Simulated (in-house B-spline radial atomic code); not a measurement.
# Fl¹¹¹⁺: ionisation energy by several methods

Wanted: one ionisation energy, Fl¹¹¹⁺ to configuration 1s2, up the ladder of functionals.

The numbers are computed with in-house B-spline radial atomic code version 1 (scalar-relativistic (X2C), several functionals, spin-polarised, exact exchange averaged over the configuration; spherical all-electron atom at the radial basis limit), except any that are marked as measured or tabulated.

## 1. The system

* element: flerovium (Z = 114)
* charge: +111
* electrons: 3
* configuration: [He] 2s1
* nucleus: Fermi, rms radius 6.104 fm

Outer shells as boxes (Hund's rule):

[He] 2s1
```
[He] core
2s [↑ ]
```

Where spins are not typed, each open shell is filled with up spins first.

The configuration is taken from the isoelectronic series, and need not be the lowest at this charge.

## 2. BHandHLYP, a global hybrid

Settings of the run:

```ini
Z = 114
electrons = 3.0
configuration = [He] 2s1
hamiltonian = x2c
method = bhandhlyp
spin_polarised = True
nucleus = fermi
rms_radius = 6.103572572549927
mass_number = 290
atomic_mass = 290.191875
speed_of_light = 137.035999084
exact_exchange = averaged over the configuration
```

Run with:

```console
> python run_scf.py task.json out
```

task.json lists these runs, among others, and the program works through them in turn.

The program writes no log. Results of the run, from its result record (rounded, main fields):

```text
{
  "status": "converged",
  "scf [iteration, energy, orbital gradient]": [
    [1, -18560.839066, 11.9],
    [2, -18569.2377951, 0.0997],
    [3, -18569.2381568, 0.0495],
    [4, -18569.2382459, 0.0246],
    [5, -18569.238275, 0.000177],
    [6, -18569.238275, 1.48e-07]
  ],
  "energy [hartree]": {"total": -18569.238275, "kinetic": 33862.0260979, "nuclear": -52618.7522198, "coulomb": 336.235786232, "exact_exchange": -71.4280774808, "xc": -77.3198618531},
  "orbitals [hartree, bohr; first row names the columns]": [
    ["name", "occ", "eps", "<r>", "<r^2>", "<1/r>", "r_max"],
    ["1s up", 1.0, -8102.6694, 0.0083538, 0.00010726, 248.79, 0.0038402],
    ["1s down", 1.0, -8096.6555, 0.0083604, 0.00010741, 248.54, 0.0038455],
    ["2s up", 1.0, -2124.8242, 0.037187, 0.0017119, 65.156, 0.032045]
  ],
  "sum_r [bohr^k]": {"-1": 562.4857, "1": 0.05390117, "2": 0.001926553},
  "radius_at_0.001 [bohr]": 0.1661,
  "radius_enclosing_fraction [bohr]": {"0.5": 0.01037, "0.9": 0.04485, "0.99": 0.07484},
  "slater [hartree]": {"F0(1s up,1s up)": 121.73, "F0(1s up,1s down)": 121.67, "F0(1s up,2s up)": 40.163, "G0(1s up,2s up)": 8.6108, "F0(1s down,1s down)": 121.62, "F0(1s down,2s up)": 40.154, "F0(2s up,2s up)": 25.144},
  "ionisation_energy [hartree]": 2129.76255
}
```

Wall time 0.18 s (1 thread, shared host).

The run also solves the next ion with the same method; the record keeps the difference, ionisation_energy. radius_at_0.001 is where the density falls to 0.001 electrons per bohr³.

Radial density 4πr²n(r) and radial functions P(r) = rR(r):

```csv
r (bohr),4πr²n,1s down,2s up
0.000622,81.60,6.0501,2.8842
0.000824,100.3,6.7115,3.1766
0.00109,120.8,7.3731,3.4534
0.00145,142.6,8.0241,3.6990
0.00192,163.0,8.6002,3.8722
0.00254,179.6,9.0549,3.9325
0.00336,188.4,9.3191,3.8222
0.00445,185.4,9.3092,3.4688
0.00590,167.6,8.9375,2.7934
0.00782,135.6,8.1429,1.7382
0.0104,95.40,6.9051,0.2765
0.0137,59.94,5.3840,-1.4170
0.0182,37.38,3.6876,-3.1956
0.0241,30.25,2.1588,-4.5761
0.0319,28.34,1.0227,-5.1240
0.0423,21.33,0.3629,-4.5898
0.0560,10.32,0.0890,-3.2093
0.0742,2.734,0.0132,-1.6533
0.0982,0.3368,0.0010,-0.5803
0.130,0.01517,0.0000,-0.1232
```

Clear maxima of the radial density (full grid of the record): 0.0039 bohr.

X-ray form factor of the spherical density:

```csv
sinθ/λ (1/Å),f (electrons)
0,3.000
0.1,3.000
0.2,2.999
0.3,2.999
0.4,2.998
0.6,2.995
0.8,2.991
1,2.986
1.4,2.973
1.8,2.955
2.5,2.915
4,2.794
6,2.587
```

## 3. LC-ωPBE, a range-separated hybrid

The settings differ from step 2 so:

```diff
@@ -4,3 +4,3 @@
 hamiltonian = x2c
-method = bhandhlyp
+method = lc_wpbe
 spin_polarised = True
```

Main fields:

```text
{
  "status": "converged",
  "iterations": 6,
  "energy [hartree]": {"total": -18574.1809834, "kinetic": 33900.4046839, "nuclear": -52657.1528018, "coulomb": 336.332306067, "exact_exchange": -0.676981140281, "xc": -153.088190407},
  "orbitals [hartree, bohr; first row names the columns]": [
    ["name", "occ", "eps", "<r>"],
    ["1s up", 1.0, -8080.7987, 0.0083594],
    ["1s down", 1.0, -8077.2929, 0.0083605],
    ["2s up", 1.0, -2120.5425, 0.037176]
  ],
  "sum_r [bohr^k]": {"-1": 562.9766, "1": 0.05389567, "2": 0.001926386},
  "ionisation_energy [hartree]": 2130.35564
}
```

Wall time 0.2 s (1 thread, shared host).

## 4. PBE0, a global hybrid

The settings differ from step 3 so:

```diff
@@ -4,3 +4,3 @@
 hamiltonian = x2c
-method = lc_wpbe
+method = pbe0
 spin_polarised = True
```

Main fields:

```text
{
  "status": "converged",
  "iterations": 6,
  "energy [hartree]": {"total": -18571.1132255, "kinetic": 33879.7788917, "nuclear": -52636.5127323, "coulomb": 336.273108768, "exact_exchange": -35.7177168521, "xc": -114.934776816},
  "orbitals [hartree, bohr; first row names the columns]": [
    ["name", "occ", "eps", "<r>"],
    ["1s up", 1.0, -8091.2688, 0.0083568],
    ["1s down", 1.0, -8086.5174, 0.0083608],
    ["2s up", 1.0, -2122.5097, 0.037183]
  ],
  "sum_r [bohr^k]": {"-1": 562.7141, "1": 0.05390041, "2": 0.001926622},
  "ionisation_energy [hartree]": 2130.01928
}
```

Run time: 0.43 s. Hardware: 1 thread, shared host.

## 5. The ladder

| method | rung | total energy (hartree) | ΔSCF (eV) | −ε highest (eV) |
| --- | --- | --- | --- | --- |
| BHandHLYP | global hybrid | -18569.2383 | 57953.8 | 57819.4 (2s up) |
| PBE0 | global hybrid | -18571.1132 | 57960.8 | 57756.4 (2s up) |
| LC-ωPBE | range-separated hybrid | -18574.1810 | 57969.9 | 57702.9 (2s up) |

**Reading.** For the ionisation energy the methods span 16.1 eV, from BHandHLYP (57953.8 eV) to LC-ωPBE (57969.9 eV), which is 0.028 % of the mean. No tabulated value is at hand. Relativistic terms that a run leaves out are large in so heavy an atom.

What each method cost (CPU seconds, one thread, shared host; runs marked * also made radial tables):

| method | CPU time |
| --- | --- |
| BHandHLYP* | 0.18 s |
| LC-ωPBE* | 0.2 s |
| PBE0 | 0.43 s |
